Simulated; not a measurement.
# AsH2 (doublet): trial inputs and their diagnosis at a displaced geometry (v2)

2 inputs are run for AsH2 (doublet) as typed; the log has to tell whether the result can be used and what must change.

Program: an electronic-structure code, Gaussian basis. Level of theory: the settings change from run to run. These are calculated values, not measurements.

22 further runs of the same task are left out: 7 that didn't finish, 15 set aside as unsound or not needed.

## 1. The system

The geometry is a PBE0/def2-TZVP stationary point (not a proven minimum) with its atoms shifted at random (size 0.100 Å). No spin-orbit coupling is included. 

3 atoms, charge 0, spin multiplicity 2.

Atoms are counted from 1 here; the program's logs count them from 0.

Bond lengths: As1–H2 1.533 Å, As1–H3 1.515 Å. Angles: H2–As1–H3 90.5°.

## 2. Attempt 1

Input file in.yaml:

```yaml
crystal:
  periodic: [false, false, false]
  atoms:
    - {symbol: As, position_ang: [0.003316, -0.027898, -0.000197]}
    - {symbol: H, position_ang: [-0.161558, 1.053080, -1.074498]}
    - {symbol: H, position_ang: [-0.084938, 1.020647, 1.089122]}
basis:
  gaussian: {orbitals: cc-pVDZ}
magnetization: {spin_polarized: false, initial_magnetization: 1}
correlation: {method: mp4, electrons: valence}
```

Command:

```sh
dft run in.yaml --threads 1 --pin off --events-out ev --progress --plain --max-ram 2393MiB
```

Standard output:

```text
Error: YAML parse error: error: line 10 column 23: unknown variant `mp4`, expected one of mp2, rpa, ccsd, ccsd_t, bccd, bccd_t, ccsdt, ccsdt_q, ccsdt_q_b, ccsdtq, fci, sc_nevpt2, fic_nevpt4_sd, fic_mrcisd_q, fic_mrcisd_q_relaxed
  --> <input>:10:23
   |
 8 |   gaussian: {orbitals: cc-pVDZ}
 9 | magnetization: {spin_polarized: false, initial_magnetization: 1}
10 | correlation: {method: mp4, electrons: valence}
   |                       ^ unknown variant `mp4`, expected one of mp2, rpa, ccsd, ccsd_t, bccd, bccd_t, ccsdt, ccsdt_q, ccsdt_q_b, ccsdtq, fci, sc_nevpt2, fic_nevpt4_sd, fic_mrcisd_q, fic_mrcisd_q_relaxed
```

Run time: 0.03 s. Hardware: 1 thread of Intel Xeon Platinum 8259CL at 2.50GHz, shared host.

Diagnosis: The run was refused. The method's name isn't one that the program knows. Cure: name one from the list in the message.

## 3. Attempt 2

Input file in.yaml:

```yaml
crystal:
  periodic: [false, false, false]
  atoms:
    - {symbol: As, position_ang: [0.003316, -0.027898, -0.000197]}
    - {symbol: H, position_ang: [-0.161558, 1.053080, -1.074498]}
    - {symbol: H, position_ang: [-0.084938, 1.020647, 1.089122]}
basis:
  gaussian: {orbitals: 6-31G}
magnetization: {spin_polarized: false, initial_magnetization: 1}
hamiltonian: {xc: pbe0}
correlation: {method: fic_mrcisd_q, electrons: outside_noble_gas, active_space: {window: {electrons: 3, orbitals: 3}}}
accuracy: high
```

The command is unchanged.

Standard output:

```text
Error: invalid value for `correlation.active_space`: it starts from restricted Hartree–Fock orbitals; set hamiltonian.xc: hf without magnetization.spin_polarized
```

It took 0.03 s on 1 thread of Intel Xeon Platinum 8259CL at 2.50GHz, shared host.

**Diagnosis.** The run was refused. An active space is asked on a functional's orbitals. Cure: start from Hartree-Fock.

## 4. How the runs ended

```
attempt                level    ended                                                cause    time
      1        'mp4'/cc-pVDZ  refused   the method's name isn't one that the program knows  0.03 s
      2  MRCISD+Q(3,3)/6-31G  refused  an active space is asked on a functional's orbitals  0.03 s
```

2 refused.
